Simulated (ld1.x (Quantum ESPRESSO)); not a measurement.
**Th: generating and testing an ultrasoft potential**

Task: generate the file, and judge it by its errors in other configurations, its logarithmic derivatives, its ghosts and its cutoff.

Program: ld1.x (Quantum ESPRESSO) 7.5. Reference atom: PBEsol, scalar-relativistic, spherical and spin-unpolarised. All values are calculated.

## Step 1: The atom and the settings

The settings as typed:

```
element                 : thorium (Th, Z = 90)
type                    : ultrasoft
frozen core             : [Xe] 4f14
valence charge          : 22
reference configuration : 5d10 5f0 6s2 6p6 6d2 7s2 7p0
partial waves           : 6s (bound): rcut 2.10, rcutus 2.50 bohr; 7s (bound): rcut 2.10, rcutus 2.50 bohr; 6p (bound): rcut 3.25, rcutus 3.55 bohr; 7p (bound, empty): rcut 3.25, rcutus 3.55 bohr; 5d (bound): rcut 1.20, rcutus 1.40 bohr; 6d (bound): rcut 1.20, rcutus 1.40 bohr; 5f (bound, empty): rcut 1.40, rcutus 1.55 bohr; 5f channel at 2.85 Ry: rcut 1.40, rcutus 1.55 bohr
local potential         : all-electron potential smoothed inside 2.15 bohr (lloc = -1)
core correction         : not asked for
augmentation charge     : PSQ, inside the norm-conserving radii
```

The outer shells as boxes (Hund's rule for the drawing; the calculation is spin-unpolarised):

```
[Xe] core
4f [↑↓][↑↓][↑↓][↑↓][↑↓][↑↓][↑↓]
5d [↑↓][↑↓][↑↓][↑↓][↑↓]
5f [  ][  ][  ][  ][  ][  ][  ]
6s [↑↓]
6p [↑↓][↑↓][↑↓]
6d [↑ ][↑ ][  ][  ][  ]
7s [↑↓]
7p [  ][  ][  ]
```

The nodes and maxima of the atom's own shells, from an earlier all-electron run, set the scale for the radii.

All-electron outer shells of the reference configuration (PBEsol, scalar-relativistic, ld1.x):

| shell | level (eV) | outermost node (bohr) | outermost maximum (bohr) |
| --- | --- | --- | --- |
| 5s | -283.23 | 0.39 | 0.66 |
| 5p | -190.49 | 0.42 | 0.73 |
| 5d | -90.87 | 0.44 | 0.83 |
| 6s | -45.96 | 0.81 | 1.40 |
| 6p | -23.35 | 0.93 | 1.67 |
| 7s | -4.45 | 1.82 | 3.53 |
| 5f | -3.84 | 0.46 | 1.15 |
| 6d | -3.10 | 1.13 | 2.43 |
| 7p | -1.23 | 2.27 | 4.83 |

## Step 2: Generation

Contents of Th.in:

```
 &input
   title='Th', zed=90., rel=1, dft='PBESOL', iswitch=3,
   config='[Rn] 5f0 6d2 7s2 7p0',
   nld=4, rlderiv=3.85, eminld=-9.0, emaxld=5.0, deld=0.04
 /
 &inputp
   pseudotype=3, tm=.true., lloc=-1, rcloc=2.15,
   nlcc=.false.,
   which_augfun='PSQ', rmatch_augfun_nc=.true.,
   file_pseudopw='Th.UPF', file_wfcaegen='ae.wfc', file_wfcncgen='nc.wfc', file_beta='beta', file_chi='chi', file_wfcusgen='us.wfc'
 /
8
6S  1  0   2.00   0.00  2.10  2.50  0.0
7S  2  0   2.00   0.00  2.10  2.50  0.0
6P  2  1   6.00   0.00  3.25  3.55  0.0
7P  3  1   0.00   0.00  3.25  3.55  0.0
5D  3  2  10.00   0.00  1.20  1.40  0.0
6D  4  2   2.00   0.00  1.20  1.40  0.0
5F  4  3   0.00   0.00  1.40  1.55  0.0
5F  4  3   0.00   2.85  1.40  1.55  0.0
 &test
   configts(1)='5d10 5f0 6s2 6p6 6d2 7s2 7p0'
 /
```

Launch:

```
ld1.x < Th.in > Th.out
```

Output in Th.out (without the banner and most projector matrices):

```text
     Program LD1 v.7.5
     --------------------------- All-electron run ----------------------------

     Th
     scalar relativistic calculation

     atomic number is 90.00
     dft =PBESOL   lsd =0 sic =0 latt =0  beta=0.20 tr2=1.0E-14
     Exchange-correlation= PBESOL
                           (   1   4  10   8   0   0   0)
     mesh =1289 r(mesh) =  99.50325 a.u. xmin = -7.00 dx = 0.01250
     1 Ry =  13.60569312 eV, c = 137.03599908

     n l     nl                  e(Ry)          e(Ha)          e(eV)
     1 0     1S 1( 2.00)     -8086.9068     -4043.4534   -110027.9727
     2 0     2S 1( 2.00)     -1499.5987      -749.7993    -20403.0791
     2 1     2P 1( 6.00)     -1254.4342      -627.2171    -17067.4473
     3 0     3S 1( 2.00)      -375.8344      -187.9172     -5113.4872
     3 1     3P 1( 6.00)      -307.4236      -153.7118     -4182.7110
     4 0     4S 1( 2.00)       -94.4668       -47.2334     -1285.2857
     4 1     4P 1( 6.00)       -72.1101       -36.0551      -981.1081
     3 2     3D 1(10.00)      -246.2115      -123.1057     -3349.8781
     5 0     5S 1( 2.00)       -20.8172       -10.4086      -283.2325
     5 1     5P 1( 6.00)       -14.0008        -7.0004      -190.4900
     4 2     4D 1(10.00)       -48.9815       -24.4908      -666.4275
     6 0     6S 1( 2.00)        -3.3777        -1.6888       -45.9557
     5 2     5D 1(10.00)        -6.6788        -3.3394       -90.8691
     4 3     4F 1(14.00)       -24.2129       -12.1065      -329.4336
     6 1     6P 1( 6.00)        -1.7161        -0.8581       -23.3489
     5 3     5F 1( 0.00)        -0.2821        -0.1411        -3.8384
     6 2     6D 1( 2.00)        -0.2280        -0.1140        -3.1025
     7 0     7S 1( 2.00)        -0.3269        -0.1634        -4.4474
     7 1     7P 1( 0.00)        -0.0903        -0.0451        -1.2283

     final scf error:  4.1E-15 reached in  27 iterations

     Etot =  -52882.097885 Ry,  -26441.048942 Ha, -719497.595521 eV

     Ekin =   61710.313334 Ry,   30855.156667 Ha,  839611.585741 eV
     Encl = -133445.651420 Ry,  -66722.825710 Ha,-1815620.581815 eV
     Eh   =   19747.078506 Ry,    9873.539253 Ha,  268672.690233 eV
     Exc  =    -893.838305 Ry,    -446.919153 Ha,  -12161.289681 eV

     normalization and overlap integrals

     s(1S/1S) =  1.000000  <r> =   0.0141  <r2> =    0.0003  r(max) =   0.0084
     s(2S/2S) =  1.000000  <r> =   0.0592  <r2> =    0.0042  r(max) =   0.0498
     s(2P/2P) =  1.000000  <r> =   0.0549  <r2> =    0.0037  r(max) =   0.0423
     s(3S/3S) =  1.000000  <r> =   0.1527  <r2> =    0.0267  r(max) =   0.1405
     s(3P/3P) =  1.000000  <r> =   0.1565  <r2> =    0.0284  r(max) =   0.1441
     s(4S/4S) =  1.000000  <r> =   0.3317  <r2> =    0.1241  r(max) =   0.3167
     s(4P/4P) =  1.000000  <r> =   0.3566  <r2> =    0.1443  r(max) =   0.3371
     s(3D/3D) =  1.000000  <r> =   0.1422  <r2> =    0.0236  r(max) =   0.1165
     s(5S/5S) =  1.000000  <r> =   0.6970  <r2> =    0.5429  r(max) =   0.6621
     s(5P/5P) =  1.000000  <r> =   0.7849  <r2> =    0.6911  r(max) =   0.7318
     s(4D/4D) =  1.000000  <r> =   0.3708  <r2> =    0.1582  r(max) =   0.3371
     s(6S/6S) =  1.000000  <r> =   1.5330  <r2> =    2.6230  r(max) =   1.4017
     s(5D/5D) =  1.000000  <r> =   0.9289  <r2> =    0.9799  r(max) =   0.8292
     s(4F/4F) =  1.000000  <r> =   0.3703  <r2> =    0.1610  r(max) =   0.2975
     s(6P/6P) =  1.000000  <r> =   1.8770  <r2> =    3.9612  r(max) =   1.6698
     s(5F/5F) =  1.000000  <r> =   1.6003  <r2> =    3.2146  r(max) =   1.1476
     s(6D/6D) =  1.000000  <r> =   3.1439  <r2> =   11.6693  r(max) =   2.4295
     s(7S/7S) =  1.000000  <r> =   4.0449  <r2> =   18.4394  r(max) =   3.5349
     s(7P/7P) =  1.000000  <r> =   5.9025  <r2> =   40.0019  r(max) =   4.8317

     ------------------------ End of All-electron run ------------------------

     --------------------- Generating US pseudopotential ---------------------

      Generating local potential from pseudized AE potential:
      Matching radius rcloc =   2.1500

      Local pseudo, rcloc= 2.171 Estimated cut-off energy=     5.34 Ry
      Wfc-us  6S rcutus= 2.522  Estimated cut-off energy=     8.88 Ry
      Wfc-us  7S rcutus= 2.522  Estimated cut-off energy=    17.86 Ry
      Wfc-us  6P rcutus= 3.579  Estimated cut-off energy=     6.98 Ry
      Wfc-us  7P rcutus= 3.579  Estimated cut-off energy=    13.03 Ry
      Wfc-us  5D rcutus= 1.384  Estimated cut-off energy=    63.60 Ry
      Wfc-us  6D rcutus= 1.384  Estimated cut-off energy=   109.73 Ry
      Wfc-us  5F rcutus= 1.569  Estimated cut-off energy=    63.32 Ry
      Wfc-us  5F rcutus= 1.569  Estimated cut-off energy=    90.70 Ry

     Q pseudized with Bessel functions
     Expected ecutrho=     362.8763 due to l1=  2   l2=  3

     ------------------- End of pseudopotential generation -------------------

     [... the all-electron block is printed once more ...]


     Computing logarithmic derivative in   3.83420
     Computing logarithmic derivative in   3.83420
     Computing the partial wave expansion
     R is outside the sphere for l=    0 j= 0.00
     R is outside the sphere for l=    0 j= 0.00
     R is outside the sphere for l=    1 j= 0.00
     R is outside the sphere for l=    1 j= 0.00
     R is outside the sphere for l=    2 j= 0.00
     R is outside the sphere for l=    2 j= 0.00
     R is outside the sphere for l=    3 j= 0.00
     R is outside the sphere for l=    3 j= 0.00

     ---------------------- Testing the pseudopotential ----------------------

     Th
     scalar relativistic calculation

     atomic number is 90.00   valence charge is 22.00
     dft =PBESOL   lsd =0 sic =0 latt =0  beta=0.20 tr2=1.0E-14
     mesh =1289 r(mesh) =  99.50325 xmin = -7.00 dx = 0.01250

     n l     nl             e AE (Ry)        e PS (Ry)    De AE-PS (Ry)
     3 2     5D   1(10.00)       -6.67876       -6.67824       -0.00052
     4 3     5F   1( 0.00)       -0.28212       -0.28176       -0.00035
     1 0     6S   1( 2.00)       -3.37768       -3.37732       -0.00036
     2 1     6P   1( 6.00)       -1.71611       -1.71583       -0.00029
     4 2     6D   1( 2.00)       -0.22803       -0.22795       -0.00008
     2 0     7S   1( 2.00)       -0.32688       -0.32687       -0.00001
     3 1     7P   1( 0.00)       -0.09028       -0.09033        0.00005

     eps = 8.4E-15  iter = 19

     Etot =  -52882.097885 Ry,  -26441.048942 Ha, -719497.595521 eV
     Etotps =  -365.211140 Ry,    -182.605570 Ha,   -4968.950699 eV

     Ekin =     118.118138 Ry,      59.059069 Ha,    1607.079132 eV
     Encl =    -693.524693 Ry,    -346.762346 Ha,   -9435.884140 eV
     Ehrt =     289.053126 Ry,     144.526563 Ha,    3932.768128 eV
     Ecxc =     -28.227522 Ry,     -14.113761 Ha,    -384.055004 eV
     Epseu=     -50.630189 Ry,     -25.315095 Ha,    -688.858815 eV

     ---------------------- End of pseudopotential test ----------------------
```

It took 1.9 s on 1 thread of Neoverse-V1, shared host. (Generation and the later configuration tests together.)

Partial waves on a coarse radial grid (AE all-electron, PS pseudo):

| r (bohr) | 6d AE | 6d PS |
| --- | --- | --- |
| 0.178 | 0.0469 | -0.0387 |
| 0.355 | 0.1215 | -0.2326 |
| 0.533 | -0.1627 | -0.4855 |
| 0.710 | -0.2861 | -0.5573 |
| 0.888 | -0.2199 | -0.3772 |
| 1.065 | -0.0611 | -0.1034 |
| 1.243 | 0.1176 | 0.1160 |
| 1.420 | 0.2771 | 0.2771 |
| 1.598 | 0.4051 | 0.4051 |
| 1.775 | 0.4983 | 0.4983 |
| 1.953 | 0.5610 | 0.5610 |
| 2.130 | 0.5980 | 0.5980 |
| 2.308 | 0.6154 | 0.6154 |
| 2.485 | 0.6178 | 0.6178 |
| 2.662 | 0.6095 | 0.6095 |
| 2.840 | 0.5937 | 0.5937 |
| 3.018 | 0.5727 | 0.5727 |
| 3.195 | 0.5486 | 0.5486 |
| 3.373 | 0.5223 | 0.5223 |
| 3.550 | 0.4952 | 0.4952 |
| 3.728 | 0.4674 | 0.4674 |
| 3.905 | 0.4399 | 0.4399 |
| 4.083 | 0.4126 | 0.4126 |
| 4.260 | 0.3862 | 0.3862 |
| 4.438 | 0.3606 | 0.3606 |
| 4.615 | 0.3360 | 0.3360 |

## Step 3: Testing the new file in other configurations

Contents of Th.test.in:

```
 &input
   title='Th', zed=90., rel=1, dft='PBESOL', iswitch=2,
   config='[Rn] 5f0 6d2 7s2 7p0'
 /
 &test
   file_pseudo='Th.UPF', nconf=8,
   configts(1)='5d10 5f0 6s2 6p6 6d2 7s2 7p0',
   configts(2)='5d10 5f0 6s2 6p6 6d2 7s1 7p0',
   configts(3)='5d10 5f0 6s2 6p6 6d2 7s0 7p0',
   configts(4)='5d10 5f0 6s2 6p6 6d1 7s0 7p0',
   configts(5)='5d10 5f0 6s2 6p6 6d1 7s2 7p1',
   configts(6)='5d10 5f0 6s2 6p6 6d3 7s0 7p0',
   configts(7)='5d10 5f0 6s2 6p6 6d2 7s0 7p1',
   configts(8)='5d10 5f0 6s2 6p6 6d2 7s1 7p1'
 /
```

Launch:

```
ld1.x < Th.test.in > Th.test.out
```

Th.test.out, the pseudopotential blocks:

```text
     ---------------------- Testing the pseudopotential ----------------------

     Th
     scalar relativistic calculation

     atomic number is 90.00   valence charge is 22.00
     dft =PBESOL   lsd =0 sic =0 latt =0  beta=0.20 tr2=1.0E-14
     mesh =1289 r(mesh) =  99.50325 xmin = -7.00 dx = 0.01250

     n l     nl             e AE (Ry)        e PS (Ry)    De AE-PS (Ry)
     3 2     5D   1(10.00)       -6.67876       -6.67824       -0.00052
     4 3     5F   1( 0.00)       -0.28212       -0.28176       -0.00035
     1 0     6S   1( 2.00)       -3.37768       -3.37732       -0.00036
     2 1     6P   1( 6.00)       -1.71611       -1.71583       -0.00029
     4 2     6D   1( 2.00)       -0.22803       -0.22795       -0.00008
     2 0     7S   1( 2.00)       -0.32688       -0.32687       -0.00001
     3 1     7P   1( 0.00)       -0.09028       -0.09033        0.00005

     eps = 2.8E-15  iter = 24

     Etot =  -52882.097885 Ry,  -26441.048942 Ha, -719497.595521 eV
     Etotps =  -365.211142 Ry,    -182.605571 Ha,   -4968.950721 eV

     Ekin =     118.118142 Ry,      59.059071 Ha,    1607.079191 eV
     Encl =    -693.524700 Ry,    -346.762350 Ha,   -9435.884242 eV
     Ehrt =     289.053131 Ry,     144.526565 Ha,    3932.768195 eV
     Ecxc =     -28.227523 Ry,     -14.113761 Ha,    -384.055010 eV
     Epseu=     -50.630192 Ry,     -25.315096 Ha,    -688.858855 eV

     ---------------------- End of pseudopotential test ----------------------
```

7 tests gave no usable energy difference (5d10 5f0 6s2 6p6 6d2 7s1 7p0; 5d10 5f0 6s2 6p6 6d2 7s0 7p0; 5d10 5f0 6s2 6p6 6d1 7s0 7p0; 5d10 5f0 6s2 6p6 6d1 7s2 7p1; others); the test run stopped with "negative rho".

## Step 4: Does it scatter like the atom?

Taken from the files of the generation run. The phase is arctan(r·u′/u) with u = r·R, unwrapped, with energies in Ry. A pole is an energy at which the radial function vanishes at the test radius. The pseudo phase is shifted by a multiple of π to meet the all-electron one at the reference energy. Levels narrower than the energy grid can be missing from the poles. Left out: p, where the overlap operator is not positive , so their phases aren't trusted. The last column is the largest difference on the grid between −1 and +1 Ry.

| channel | radius (bohr) | reference (Ry) | poles AE | poles PS | window around the reference with phases within 0.05 rad (Ry) | largest difference near zero (rad) |
| --- | --- | --- | --- | --- | --- | --- |
| s | 3.83 | -0.33 | -3.38, 0.76 | -3.38, 0.76, 2.15 | below 1.8 | 0.000 |
| d | 3.83 | -0.23 | -6.66, 0.16, 3.59 | 0.16, 3.60 | above -6.6 | 0.001 |
| f | 3.83 | -0.28 | -0.24, 2.26 | -0.24, 2.26 | the whole range | 0.002 |

Phases (rad) along the scan:

| E (Ry) | f AE | f PS | d AE | d PS |
| --- | --- | --- | --- | --- |
| -9.00 | 1.485 | 1.485 | 1.483 | -1.659 |
| -8.52 | 1.483 | 1.483 | 1.480 | -1.661 |
| -8.04 | 1.480 | 1.480 | 1.478 | -1.664 |
| -7.56 | 1.478 | 1.478 | 1.475 | -1.667 |
| -7.08 | 1.474 | 1.474 | 1.471 | -1.670 |
| -6.60 | 1.471 | 1.471 | -1.674 | -1.674 |
| -6.12 | 1.468 | 1.468 | -1.678 | -1.678 |
| -5.64 | 1.463 | 1.464 | -1.683 | -1.683 |
| -5.16 | 1.459 | 1.459 | -1.688 | -1.688 |
| -4.68 | 1.454 | 1.454 | -1.694 | -1.694 |
| -4.20 | 1.447 | 1.447 | -1.702 | -1.702 |
| -3.72 | 1.440 | 1.440 | -1.710 | -1.710 |
| -3.24 | 1.431 | 1.431 | -1.721 | -1.721 |
| -2.76 | 1.421 | 1.421 | -1.735 | -1.735 |
| -2.28 | 1.407 | 1.407 | -1.754 | -1.754 |
| -1.80 | 1.389 | 1.389 | -1.782 | -1.782 |
| -1.32 | 1.362 | 1.362 | -1.831 | -1.831 |
| -0.84 | 1.315 | 1.315 | -1.949 | -1.949 |
| -0.36 | 0.943 | 0.944 | -3.040 | -3.039 |
| 0.12 | -1.889 | -1.889 | -4.691 | -4.691 |
| 0.60 | -2.216 | -2.215 | -4.883 | -4.882 |
| 1.08 | -3.778 | -3.777 | -5.090 | -5.089 |
| 1.56 | -4.499 | -4.499 | -5.982 | -5.973 |
| 2.04 | -4.667 | -4.667 | -7.430 | -7.426 |
| 2.52 | -4.757 | -4.757 | -7.692 | -7.690 |
| 3.00 | -4.846 | -4.845 | -7.787 | -7.786 |
| 3.48 | -5.009 | -5.008 | -7.843 | -7.842 |
| 3.96 | -5.946 | -5.943 | -7.888 | -7.886 |
| 4.44 | -7.494 | -7.493 | -7.933 | -7.930 |
| 4.92 | -7.706 | -7.706 | -7.993 | -7.988 |

## Step 5: Cutoff and ghost test in a Bessel basis

A separate test, outside the generator: the pseudo-atom's Hamiltonian at the reference potential is diagonalised in spherical Bessel functions j_l(qr) that vanish at 20 bohr, with q² up to the cutoff.

No cutoffs are read. The overlap operator is not positive in p (lowest eigenvalue -0.312), so the test is not defined there. The ghost test is not conclusive.

## Step 6: Summary of results

| quantity | value |
| --- | --- |
| cutoffs | not determined |
| bound ghosts | not determined |
| configuration tests | no usable energy difference |
| largest phase difference near zero energy, channels read | 0.002 rad |
| lowest eigenvalue of the overlap (Bessel basis) | -0.312 (p) |
| density cutoff estimated by the generator | 363 Ry |

The overlap operator is not positive definite in p, so a plane-wave run would break down once the basis is large enough. The test run broke off, so later configurations gave nothing; no test gave an energy difference. No cutoffs are read. Ghosts could not be judged. Near zero energy the phases of the channels with partial waves that could be evaluated agree within 0.002 rad. All of this concerns the isolated atom, not yet a solid.
